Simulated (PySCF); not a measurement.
# C₂H₈O₂Si: core binding energies at several levels of theory, part 2 of 4

PySCF 2.14.0. Atoms count from 0.

## (5) Core holes by ΔSCF: PBE0, X2C

The job: settings as JSON, then the geometry in Å.

```
{"job": {"kind": "xps", "xc": "PBE0"}, "charge": 0, "multiplicity": 1}
C     -1.659500     0.169352    -0.846365
O     -0.669830    -0.813941    -0.691185
C     -0.231045    -0.978170     0.612754
O      0.534995     0.095008     1.065266
Si     1.844738     0.664408     0.184491
H     -1.309560     1.163930    -0.520050
H     -1.915415     0.216398    -1.912988
H     -2.570764    -0.084552    -0.272389
H      0.358962    -1.912319     0.614655
H     -1.083899    -1.081067     1.311219
H      2.637965     1.493834     1.131581
H      1.415461     1.511343    -0.967904
H      2.664710    -0.480397    -0.318363
```

With the program's defaults for keys left out, this is: delta-SCF UKS PBE0, pcX-2 on the ionised atom, pcseg-1 elsewhere, spin-free X2C.

Log:

```text
ground state, core basis on atom 0 (C), 145 functions
  cycle   1  E = -521.13674031  |g| = 7.02e-01
  cycle   2  E = -521.02665718  |g| = 1.04e+00
  cycle   3  E = -521.22754566  |g| = 6.78e-02
  cycle   4  E = -521.22810951  |g| = 4.32e-02
  cycle   5  E = -521.22845671  |g| = 9.25e-03
  cycle   6  E = -521.22847101  |g| = 2.86e-03
  cycle   7  E = -521.22847221  |g| = 3.26e-04
  E(ground) = -521.22878308 Eh
hole in C 1s of atom 0
  cycle   1  E = -509.96334964  |g| = 1.51e+00
  cycle   2  E = -509.41602776  |g| = 1.74e+00
  cycle   3  E = -510.46471875  |g| = 3.10e-01
  cycle   4  E = -510.49561527  |g| = 1.47e-01
  cycle   5  E = -510.50349888  |g| = 4.55e-02
  cycle   6  E = -510.50422017  |g| = 1.33e-02
  cycle   7  E = -510.50429947  |g| = 3.49e-03
  cycle   8  E = -510.50431020  |g| = 1.93e-03
  cycle   9  E = -510.50431264  |g| = 8.74e-04
  cycle  10  E = -510.50431231  |g| = 1.91e-04
  E(ion) = -510.50459880 Eh   <S^2> = 0.7648   hole on atom = 1.000   binding energy = 291.820 eV
ground state, core basis on atom 1 (O), 145 functions
  cycle   1  E = -521.25679766  |g| = 9.07e-02
  cycle   2  E = -521.25669095  |g| = 3.62e-02
  cycle   3  E = -521.25665093  |g| = 3.96e-02
  cycle   4  E = -521.25690864  |g| = 2.99e-03
  cycle   5  E = -521.25690980  |g| = 5.77e-04
  cycle   6  E = -521.25691018  |g| = 1.51e-04
  E(ground) = -521.25690992 Eh
hole in O 1s of atom 1
  cycle   1  E = -500.66658639  |g| = 2.24e+00
  cycle   2  E = -500.28048750  |g| = 2.17e+00
  cycle   3  E = -501.42529530  |g| = 4.19e-01
  cycle   4  E = -501.45223198  |g| = 2.87e-01
  cycle   5  E = -501.48249900  |g| = 3.87e-02
  cycle   6  E = -501.48299966  |g| = 5.82e-03
  cycle   7  E = -501.48301337  |g| = 2.15e-03
  cycle   8  E = -501.48301573  |g| = 4.72e-04
  E(ion) = -501.48296123 Eh   <S^2> = 0.7586   hole on atom = 1.000   binding energy = 538.077 eV
ground state, core basis on atom 2 (C), 145 functions
  cycle   1  E = -521.23117824  |g| = 7.48e-02
  cycle   2  E = -521.23070125  |g| = 7.12e-02
  cycle   3  E = -521.23151574  |g| = 2.22e-02
  cycle   4  E = -521.23159722  |g| = 6.02e-03
  cycle   5  E = -521.23160495  |g| = 6.74e-04
  cycle   6  E = -521.23160412  |g| = 1.74e-04
  E(ground) = -521.23159195 Eh
hole in C 1s of atom 2
  cycle   1  E = -509.91182991  |g| = 1.51e+00
  cycle   2  E = -509.16820840  |g| = 1.92e+00
  cycle   3  E = -510.41390522  |g| = 3.24e-01
  cycle   4  E = -510.44800478  |g| = 1.35e-01
  cycle   5  E = -510.45427151  |g| = 4.34e-02
  cycle   6  E = -510.45498181  |g| = 1.16e-02
  cycle   7  E = -510.45503544  |g| = 4.27e-03
  cycle   8  E = -510.45504580  |g| = 1.76e-03
  cycle   9  E = -510.45504792  |g| = 8.48e-04
  cycle  10  E = -510.45504884  |g| = 1.69e-04
  E(ion) = -510.45501365 Eh   <S^2> = 0.7657   hole on atom = 1.000   binding energy = 293.246 eV
ground state, core basis on atom 3 (O), 145 functions
  cycle   1  E = -521.25924255  |g| = 9.24e-02
  cycle   2  E = -521.25905344  |g| = 4.63e-02
  cycle   3  E = -521.25907424  |g| = 4.56e-02
  cycle   4  E = -521.25941999  |g| = 3.47e-03
  cycle   5  E = -521.25942221  |g| = 7.78e-04
  cycle   6  E = -521.25942152  |g| = 1.35e-04
  E(ground) = -521.25960261 Eh
hole in O 1s of atom 3
  cycle   1  E = -500.68376219  |g| = 2.24e+00
  cycle   2  E = -500.29273531  |g| = 2.17e+00
  cycle   3  E = -501.44498527  |g| = 4.37e-01
  cycle   4  E = -501.47344030  |g| = 3.13e-01
  cycle   5  E = -501.50942904  |g| = 3.60e-02
  cycle   6  E = -501.50985662  |g| = 5.92e-03
  cycle   7  E = -501.50987067  |g| = 2.47e-03
  cycle   8  E = -501.50987504  |g| = 4.35e-04
  E(ion) = -501.50996897 Eh   <S^2> = 0.7584   hole on atom = 1.000   binding energy = 537.415 eV
ground state, core basis on atom 4 (Si), 156 functions
  cycle   1  E = -521.29864982  |g| = 2.16e-01
  cycle   2  E = -521.29798524  |g| = 8.91e-02
  cycle   3  E = -521.29776249  |g| = 9.27e-02
  cycle   4  E = -521.29931725  |g| = 8.67e-03
  cycle   5  E = -521.29932905  |g| = 2.23e-03
  cycle   6  E = -521.29932978  |g| = 2.23e-04
  E(ground) = -521.29957444 Eh
hole in Si 1s of atom 4
  cycle   1  E = -452.42571380  |g| = 4.38e+00
  cycle   2  E = -452.84788642  |g| = 1.89e+00
  cycle   3  E = -453.33984312  |g| = 5.72e-01
  cycle   4  E = -453.46169560  |g| = 2.71e-01
  cycle   5  E = -453.48836121  |g| = 8.36e-02
  cycle   6  E = -453.49121968  |g| = 1.96e-02
  cycle   7  E = -453.49134470  |g| = 7.29e-03
  cycle   8  E = -453.49136466  |g| = 1.71e-03
  cycle   9  E = -453.49136622  |g| = 3.45e-04
  E(ion) = -453.49159279 Eh   <S^2> = 0.7519   hole on atom = 1.000   binding energy = 1845.149 eV
hole in Si 2p of atom 4
  cycle   1  E = -517.03793801  |g| = 1.22e+00
  cycle   2  E = -517.10399471  |g| = 8.93e-01
  cycle   3  E = -517.33504216  |g| = 2.10e-01
  cycle   4  E = -517.35125185  |g| = 9.45e-02
  cycle   5  E = -517.35436366  |g| = 2.69e-02
  cycle   6  E = -517.35465206  |g| = 9.41e-03
  cycle   7  E = -517.35468571  |g| = 1.84e-03
  cycle   8  E = -517.35468696  |g| = 7.12e-04
  cycle   9  E = -517.35468764  |g| = 2.06e-04
  E(ion) = -517.35490672 Eh   <S^2> = 0.7525   hole on atom = 1.002   binding energy = 107.340 eV
  2p3/2 = 107.100 eV   2p1/2 = 107.717 eV
```

It took 61 s on 1 thread of Arm Neoverse N1, shared host; peak memory 0.65 GiB.

The holes in one table. −ε is the ground-state orbital energy:

| hole | stands for | environment | ΔSCF (eV; 2p as the shell's mean) | −ε (eV) | ⟨S²⟩ |
| --- | --- | --- | --- | --- | --- |
| C1s on C0 | C0 | methyl carbon bonded to O | 291.82 | 279.6 | 0.765 |
| O1s on O1 | O1 | ether oxygen | 538.08 | 523.5 | 0.759 |
| C1s on C2 | C2 | sp3 carbon bearing two oxygens | 293.25 | 281.1 | 0.766 |
| O1s on O3 | O3 | oxygen bonded to C, Si | 537.41 | 523.1 | 0.758 |
| Si1s on Si4 | Si4 | silicon bonded to O, 3 H | 1845.15 | 1807.1 | 0.752 |
| Si2p on Si4 | Si4 | silicon bonded to O, 3 H | 107.31 | 99.9 | 0.753 |

With the spin-orbit splitting: Si4 2p3/2 107.10, 2p1/2 107.72 eV. The table gives each 2p level as the mean over the whole 2p shell (two parts 2p3/2, one part 2p1/2), which differs a little from the single hole in the log.

## (6) X-ray photoelectron lines: PBE, X2C

Same as in step 5 but for these lines:

```diff
@@ -1,2 +1,2 @@
-{"job": {"kind": "xps", "xc": "PBE0"}, "charge": 0, "multiplicity": 1}
+{"job": {"kind": "xps", "xc": "PBE"}, "charge": 0, "multiplicity": 1}
 C     -1.659500     0.169352    -0.846365
```

With the program's defaults for keys left out, this is: delta-SCF UKS PBE, pcX-2 on the ionised atom, pcseg-1 elsewhere, spin-free X2C.

Log:

```text
ground state, core basis on atom 0 (C), 145 functions
  cycle   1  E = -521.06415321  |g| = 8.07e-01
  cycle   2  E = -520.62556479  |g| = 1.68e+00
  cycle   3  E = -521.18552132  |g| = 1.47e-01
  cycle   4  E = -521.18833776  |g| = 1.05e-01
  cycle   5  E = -521.19041021  |g| = 2.67e-02
  cycle   6  E = -521.19052227  |g| = 1.03e-02
  cycle   7  E = -521.19054607  |g| = 9.23e-04
  cycle   8  E = -521.19054483  |g| = 1.88e-04
  E(ground) = -521.19092673 Eh
hole in C 1s of atom 0
  cycle   1  E = -509.93892566  |g| = 1.52e+00
  cycle   2  E = -507.25274197  |g| = 2.61e+00
  cycle   3  E = -510.09258927  |g| = 9.70e-01
  cycle   4  E = -510.37239466  |g| = 5.41e-01
  cycle   5  E = -510.47608623  |g| = 1.23e-01
  cycle   6  E = -510.48152900  |g| = 4.04e-02
  cycle   7  E = -510.48215144  |g| = 1.36e-02
  cycle   8  E = -510.48221822  |g| = 3.49e-03
  cycle   9  E = -510.48222324  |g| = 1.38e-03
  cycle  10  E = -510.48222273  |g| = 3.16e-04
  E(ion) = -510.48257089 Eh   <S^2> = 0.7619   hole on atom = 1.000   binding energy = 291.389 eV
ground state, core basis on atom 1 (O), 145 functions
  cycle   1  E = -521.21808429  |g| = 1.13e-01
  cycle   2  E = -521.21762986  |g| = 5.96e-02
  cycle   3  E = -521.21715784  |g| = 7.99e-02
  cycle   4  E = -521.21822110  |g| = 7.09e-03
  cycle   5  E = -521.21823178  |g| = 1.40e-03
  cycle   6  E = -521.21823280  |g| = 3.98e-04
  E(ground) = -521.21820646 Eh
hole in O 1s of atom 1
  cycle   1  E = -500.63601125  |g| = 2.25e+00
  cycle   2  E = -499.33096036  |g| = 2.74e+00
  cycle   3  E = -501.24618725  |g| = 7.42e-01
  cycle   4  E = -501.29543056  |g| = 6.47e-01
  cycle   5  E = -501.44949444  |g| = 1.10e-01
  cycle   6  E = -501.45374844  |g| = 3.38e-02
  cycle   7  E = -501.45425509  |g| = 7.56e-03
  cycle   8  E = -501.45427617  |g| = 8.29e-04
  cycle   9  E = -501.45427756  |g| = 1.42e-04
  E(ion) = -501.45418847 Eh   <S^2> = 0.7569   hole on atom = 1.000   binding energy = 537.806 eV
ground state, core basis on atom 2 (C), 145 functions
  cycle   1  E = -521.19296256  |g| = 8.64e-02
  cycle   2  E = -521.19177146  |g| = 9.47e-02
  cycle   3  E = -521.19307846  |g| = 4.21e-02
  cycle   4  E = -521.19336334  |g| = 1.45e-02
  cycle   5  E = -521.19340478  |g| = 1.76e-03
  cycle   6  E = -521.19340481  |g| = 5.23e-04
  cycle   7  E = -521.19340534  |g| = 5.53e-05
  E(ground) = -521.19336885 Eh
hole in C 1s of atom 2
  cycle   1  E = -509.88970601  |g| = 1.52e+00
  cycle   2  E = -507.06280947  |g| = 2.88e+00
  cycle   3  E = -510.32699617  |g| = 4.74e-01
  cycle   4  E = -510.35088733  |g| = 4.74e-01
  cycle   5  E = -510.42613310  |g| = 1.52e-01
  cycle   6  E = -510.43427354  |g| = 6.12e-02
  cycle   7  E = -510.43562304  |g| = 1.25e-02
  cycle   8  E = -510.43568174  |g| = 2.87e-03
  cycle   9  E = -510.43568644  |g| = 9.57e-04
  cycle  10  E = -510.43568651  |g| = 3.11e-04
  E(ion) = -510.43562723 Eh   <S^2> = 0.7625   hole on atom = 1.000   binding energy = 292.733 eV
ground state, core basis on atom 3 (O), 145 functions
  cycle   1  E = -521.22034893  |g| = 1.15e-01
  cycle   2  E = -521.21953832  |g| = 7.81e-02
  cycle   3  E = -521.21924684  |g| = 8.89e-02
  cycle   4  E = -521.22058427  |g| = 8.47e-03
  cycle   5  E = -521.22059945  |g| = 2.18e-03
  cycle   6  E = -521.22060063  |g| = 4.26e-04
  E(ground) = -521.22081685 Eh
hole in O 1s of atom 3
  cycle   1  E = -500.65314536  |g| = 2.26e+00
  cycle   2  E = -499.33473405  |g| = 2.74e+00
  cycle   3  E = -501.23565607  |g| = 7.97e-01
  cycle   4  E = -501.32375478  |g| = 6.47e-01
  cycle   5  E = -501.47705245  |g| = 1.05e-01
  cycle   6  E = -501.48078202  |g| = 3.64e-02
  cycle   7  E = -501.48137087  |g| = 8.53e-03
  cycle   8  E = -501.48140176  |g| = 1.47e-03
  cycle   9  E = -501.48140221  |g| = 4.55e-04
  E(ion) = -501.48150538 Eh   <S^2> = 0.7569   hole on atom = 1.000   binding energy = 537.134 eV
ground state, core basis on atom 4 (Si), 156 functions
  cycle   1  E = -521.26100394  |g| = 2.74e-01
  cycle   2  E = -521.25932489  |g| = 1.20e-01
  cycle   3  E = -521.25618635  |g| = 1.73e-01
  cycle   4  E = -521.26168663  |g| = 2.14e-02
  cycle   5  E = -521.26175745  |g| = 6.18e-03
  cycle   6  E = -521.26176523  |g| = 9.94e-04
  cycle   7  E = -521.26176517  |g| = 1.98e-04
  E(ground) = -521.26207705 Eh
hole in Si 1s of atom 4
  cycle   1  E = -452.42205366  |g| = 4.41e+00
  cycle   2  E = -450.98622453  |g| = 2.69e+00
  cycle   3  E = -448.65111378  |g| = 2.62e+00
  cycle   4  E = -453.34020993  |g| = 5.49e-01
  cycle   5  E = -453.38911085  |g| = 5.00e-01
  cycle   6  E = -453.47841580  |g| = 2.09e-01
  cycle   7  E = -453.49750775  |g| = 2.64e-02
  cycle   8  E = -453.49778997  |g| = 1.09e-02
  cycle   9  E = -453.49784725  |g| = 3.82e-03
  cycle  10  E = -453.49785429  |g| = 7.59e-04
  cycle  11  E = -453.49785524  |g| = 3.91e-04
  E(ion) = -453.49813417 Eh   <S^2> = 0.7514   hole on atom = 1.000   binding energy = 1843.951 eV
hole in Si 2p of atom 4
  cycle   1  E = -517.00973883  |g| = 1.23e+00
  cycle   2  E = -515.63408882  |g| = 1.73e+00
  cycle   3  E = -516.99095002  |g| = 8.77e-01
  cycle   4  E = -517.30803203  |g| = 1.80e-01
  cycle   5  E = -517.31497432  |g| = 1.97e-01
  cycle   6  E = -517.32828283  |g| = 6.90e-02
  cycle   7  E = -517.33017118  |g| = 1.67e-02
  cycle   8  E = -517.33027391  |g| = 4.92e-03
  cycle   9  E = -517.33028756  |g| = 5.88e-04
  cycle  10  E = -517.33028799  |g| = 2.05e-04
  E(ion) = -517.33055777 Eh   <S^2> = 0.7517   hole on atom = 1.002   binding energy = 106.982 eV
  2p3/2 = 106.731 eV   2p1/2 = 107.356 eV
```

Run time: 36 s. Hardware: 1 thread of Arm Neoverse N1, shared host; peak memory 0.58 GiB.

The holes in one table. −ε is the ground-state orbital energy:

| hole | stands for | environment | ΔSCF (eV; 2p as the shell's mean) | −ε (eV) | ⟨S²⟩ |
| --- | --- | --- | --- | --- | --- |
| C1s on C0 | C0 | methyl carbon bonded to O | 291.39 | 270.3 | 0.762 |
| O1s on O1 | O1 | ether oxygen | 537.81 | 511.1 | 0.757 |
| C1s on C2 | C2 | sp3 carbon bearing two oxygens | 292.73 | 271.7 | 0.762 |
| O1s on O3 | O3 | oxygen bonded to C, Si | 537.13 | 510.7 | 0.757 |
| Si1s on Si4 | Si4 | silicon bonded to O, 3 H | 1843.95 | 1783.9 | 0.751 |
| Si2p on Si4 | Si4 | silicon bonded to O, 3 H | 106.94 | 94.4 | 0.752 |

With the spin-orbit splitting: Si4 2p3/2 106.73, 2p1/2 107.36 eV. The table gives each 2p level as the mean over the whole 2p shell (two parts 2p3/2, one part 2p1/2), which differs a little from the single hole in the log.

## (7) Core-electron binding energies: HF, X2C

Same as in step 6 but for these lines:

```diff
@@ -1,2 +1,2 @@
-{"job": {"kind": "xps", "xc": "PBE"}, "charge": 0, "multiplicity": 1}
+{"job": {"kind": "xps", "xc": "HF"}, "charge": 0, "multiplicity": 1}
 C     -1.659500     0.169352    -0.846365
```

Method: delta-SCF UKS HF, pcX-2 on the ionised atom, pcseg-1 elsewhere, spin-free X2C.

Log:

```text
ground state, core basis on atom 0 (C), 145 functions
  cycle   1  E = -519.56961514  |g| = 6.72e-01
  cycle   2  E = -519.65669074  |g| = 3.52e-01
  cycle   3  E = -519.67982182  |g| = 6.41e-02
  cycle   4  E = -519.68100466  |g| = 1.62e-02
  cycle   5  E = -519.68108183  |g| = 3.73e-03
  cycle   6  E = -519.68108644  |g| = 1.27e-03
  cycle   7  E = -519.68108699  |g| = 4.21e-04
  E(ground) = -519.68108699 Eh
hole in C 1s of atom 0
  cycle   1  E = -508.39709263  |g| = 1.48e+00
  cycle   2  E = -508.75158039  |g| = 7.55e-01
  cycle   3  E = -508.93038975  |g| = 1.20e-01
  cycle   4  E = -508.93596609  |g| = 3.64e-02
  cycle   5  E = -508.93675865  |g| = 1.84e-02
  cycle   6  E = -508.93734077  |g| = 1.13e-02
  cycle   7  E = -508.93768234  |g| = 5.15e-03
  cycle   8  E = -508.93774357  |g| = 2.19e-03
  cycle   9  E = -508.93775289  |g| = 1.02e-03
  cycle  10  E = -508.93775472  |g| = 5.48e-04
  cycle  11  E = -508.93775537  |g| = 2.25e-04
  E(ion) = -508.93775537 Eh   <S^2> = 0.7954   hole on atom = 1.000   binding energy = 292.341 eV
ground state, core basis on atom 1 (O), 145 functions
  cycle   1  E = -519.71262488  |g| = 3.63e-02
  cycle   2  E = -519.71272626  |g| = 7.30e-03
  cycle   3  E = -519.71273404  |g| = 4.17e-03
  cycle   4  E = -519.71273688  |g| = 4.75e-04
  E(ground) = -519.71273688 Eh
hole in O 1s of atom 1
  cycle   1  E = -499.12808226  |g| = 2.20e+00
  cycle   2  E = -499.63549744  |g| = 1.18e+00
  cycle   3  E = -499.93690269  |g| = 1.19e-01
  cycle   4  E = -499.94093893  |g| = 3.21e-02
  cycle   5  E = -499.94142321  |g| = 1.55e-02
  cycle   6  E = -499.94164438  |g| = 6.28e-03
  cycle   7  E = -499.94169367  |g| = 2.17e-03
  cycle   8  E = -499.94169955  |g| = 6.61e-04
  cycle   9  E = -499.94170013  |g| = 1.97e-04
  E(ion) = -499.94170013 Eh   <S^2> = 0.7698   hole on atom = 1.000   binding energy = 537.997 eV
ground state, core basis on atom 2 (C), 145 functions
  cycle   1  E = -519.68447349  |g| = 4.42e-02
  cycle   2  E = -519.68468061  |g| = 2.34e-02
  cycle   3  E = -519.68477350  |g| = 3.66e-03
  cycle   4  E = -519.68477631  |g| = 6.89e-04
  cycle   5  E = -519.68477643  |g| = 2.73e-04
  E(ground) = -519.68477643 Eh
hole in C 1s of atom 2
  cycle   1  E = -508.34162630  |g| = 1.49e+00
  cycle   2  E = -508.66526945  |g| = 8.21e-01
  cycle   3  E = -508.87404981  |g| = 1.45e-01
  cycle   4  E = -508.88208855  |g| = 4.05e-02
  cycle   5  E = -508.88309041  |g| = 1.99e-02
  cycle   6  E = -508.88373827  |g| = 1.25e-02
  cycle   7  E = -508.88419032  |g| = 5.23e-03
  cycle   8  E = -508.88426673  |g| = 1.92e-03
  cycle   9  E = -508.88427329  |g| = 8.38e-04
  cycle  10  E = -508.88427427  |g| = 4.29e-04
  E(ion) = -508.88427427 Eh   <S^2> = 0.8008   hole on atom = 1.000   binding energy = 293.897 eV
ground state, core basis on atom 3 (O), 145 functions
  cycle   1  E = -519.71579880  |g| = 3.92e-02
  cycle   2  E = -519.71593863  |g| = 9.42e-03
  cycle   3  E = -519.71595061  |g| = 5.44e-03
  cycle   4  E = -519.71595542  |g| = 5.54e-04
  cycle   5  E = -519.71595555  |g| = 2.14e-04
  E(ground) = -519.71595555 Eh
hole in O 1s of atom 3
  cycle   1  E = -499.14709705  |g| = 2.21e+00
  cycle   2  E = -499.66418478  |g| = 1.18e+00
  cycle   3  E = -499.96268646  |g| = 1.13e-01
  cycle   4  E = -499.96623171  |g| = 3.08e-02
  cycle   5  E = -499.96667439  |g| = 1.47e-02
  cycle   6  E = -499.96687164  |g| = 5.30e-03
  cycle   7  E = -499.96690573  |g| = 1.58e-03
  cycle   8  E = -499.96690855  |g| = 5.54e-04
  cycle   9  E = -499.96690895  |g| = 2.05e-04
  E(ion) = -499.96690895 Eh   <S^2> = 0.7688   hole on atom = 1.000   binding energy = 537.399 eV
ground state, core basis on atom 4 (Si), 156 functions
  cycle   1  E = -519.75391799  |g| = 8.38e-02
  cycle   2  E = -519.75430204  |g| = 2.97e-02
  cycle   3  E = -519.75443064  |g| = 1.14e-02
  cycle   4  E = -519.75445476  |g| = 9.95e-04
  cycle   5  E = -519.75445515  |g| = 4.25e-04
  E(ground) = -519.75445515 Eh
hole in Si 1s of atom 4
  cycle   1  E = -450.79230740  |g| = 4.31e+00
  cycle   2  E = -451.73714657  |g| = 9.92e-01
  cycle   3  E = -451.82545094  |g| = 9.58e-02
  cycle   4  E = -451.82757423  |g| = 4.13e-02
  cycle   5  E = -451.82821908  |g| = 7.59e-03
  cycle   6  E = -451.82826717  |g| = 3.31e-03
  cycle   7  E = -451.82828383  |g| = 1.78e-03
  cycle   8  E = -451.82829078  |g| = 9.02e-04
  cycle   9  E = -451.82829264  |g| = 3.95e-04
  E(ion) = -451.82829264 Eh   <S^2> = 0.7544   hole on atom = 1.000   binding energy = 1848.365 eV
hole in Si 2p of atom 4
  cycle   1  E = -515.50725198  |g| = 1.20e+00
  cycle   2  E = -515.79020905  |g| = 3.81e-01
  cycle   3  E = -515.81372942  |g| = 4.09e-02
  cycle   4  E = -515.81432334  |g| = 2.25e-02
  cycle   5  E = -515.81456511  |g| = 6.93e-03
  cycle   6  E = -515.81462938  |g| = 3.81e-03
  cycle   7  E = -515.81465840  |g| = 1.81e-03
  cycle   8  E = -515.81466541  |g| = 8.07e-04
  cycle   9  E = -515.81466660  |g| = 3.30e-04
  E(ion) = -515.81466660 Eh   <S^2> = 0.7582   hole on atom = 1.002   binding energy = 107.207 eV
  2p3/2 = 107.000 eV   2p1/2 = 107.594 eV
```

It took 34 s on 1 thread of Arm Neoverse N1, shared host; peak memory 0.52 GiB.

The holes in one table. −ε is the ground-state orbital energy:

| hole | stands for | environment | ΔSCF (eV; 2p as the shell's mean) | −ε (eV) | ⟨S²⟩ |
| --- | --- | --- | --- | --- | --- |
| C1s on C0 | C0 | methyl carbon bonded to O | 292.34 | 307.0 | 0.795 |
| O1s on O1 | O1 | ether oxygen | 538.00 | 560.1 | 0.770 |
| C1s on C2 | C2 | sp3 carbon bearing two oxygens | 293.90 | 308.7 | 0.801 |
| O1s on O3 | O3 | oxygen bonded to C, Si | 537.40 | 559.7 | 0.769 |
| Si1s on Si4 | Si4 | silicon bonded to O, 3 H | 1848.37 | 1876.5 | 0.754 |
| Si2p on Si4 | Si4 | silicon bonded to O, 3 H | 107.20 | 115.6 | 0.758 |

With the spin-orbit splitting: Si4 2p3/2 107.00, 2p1/2 107.59 eV. The table gives each 2p level as the mean over the whole 2p shell (two parts 2p3/2, one part 2p1/2), which differs a little from the single hole in the log.

(Continued in part 3 of 4.)
